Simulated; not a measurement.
**A free layer of ZrIBr**

Method: DFT PBE+D3(BJ), scalar-relativistic, plane waves, PAW.

## Step 1: The structure to begin with

The structure is trigonal, space group P3m1 (No. 156). The conventional cell has a = 3.652 Å, b = 3.652 Å, c = 32.000 Å, α = 90.00°, β = 90.00°, γ = 120.00°. Zr (site symmetry 3m) is surrounded by 3 Br at 2.77 Å and 3 I at 2.90 Å. Br (site symmetry 3m) is surrounded by 3 Zr at 2.77 Å. I (site symmetry 3m) has 3 Zr at 2.90 Å as nearest neighbours.

As a file:

```
Zr Br I
1.0
     3.65247    0.00000    0.00000
    -1.82624    3.16313    0.00000
     0.00000    0.00000   32.00000
Zr Br I
1 1 1
Cartesian
  0.0000 0.0000 16.0651
  0.0000 2.1088 17.8560
  0.0000 2.1088 14.0788
```

This is the layer as relaxed in an earlier run (-14484.0068 eV a cell), gap on the mesh 0.82 eV, ionisation potential 3.78 eV (top face), 3.35 eV (bottom face), electron affinity 2.95 eV (top face), 2.53 eV (bottom face).

## Step 2: The same atoms with PBE+D3(BJ) with spin-orbit coupling

Along c the cell is not periodic, so the sheet has no images above or below.

Input file input.yaml:

```yaml
crystal:
  lattice:
    - [3.6524711929, 0.0, 0.0]
    - [-1.8262355964, 3.1631328396, 0.0]
    - [0.0, 0.0, 32.0]
  atoms:
    - { symbol: Zr, position: [0.0, 0.0, 0.5020350603] }
    - { symbol: Br, position: [0.3333333333, 0.6666666667, 0.5580009394] }
    - { symbol: I, position: [0.3333333333, 0.6666666667, 0.4399640003] }
  periodic: [true, true, false]
basis:
  ecutwfc: 420
kpoints:
  mp_grid: { grid: [9, 9, 1] }
  band_path:
    path:
      - [0, 0, 0]
      - [0.5, 0, 0]
      - [0.333333333333, 0.333333333333, 0]
      - [0, 0, 0]
    npoints: 16
hamiltonian:
  xc: pbe
  dispersion: d3bj
scf:
  occupations: { method: gaussian, width: 0.02 }
output:
  forces: true
  stress: true
  eigenvalues: true
  populations: true
magnetization:
  noncollinear: true
  spin_orbit: true
```

**Question.** How long does this run take on 1 thread of an Arm CPU, shared host, and how much memory does it need?

About 2.7 min, with a peak of 1.2 GiB.
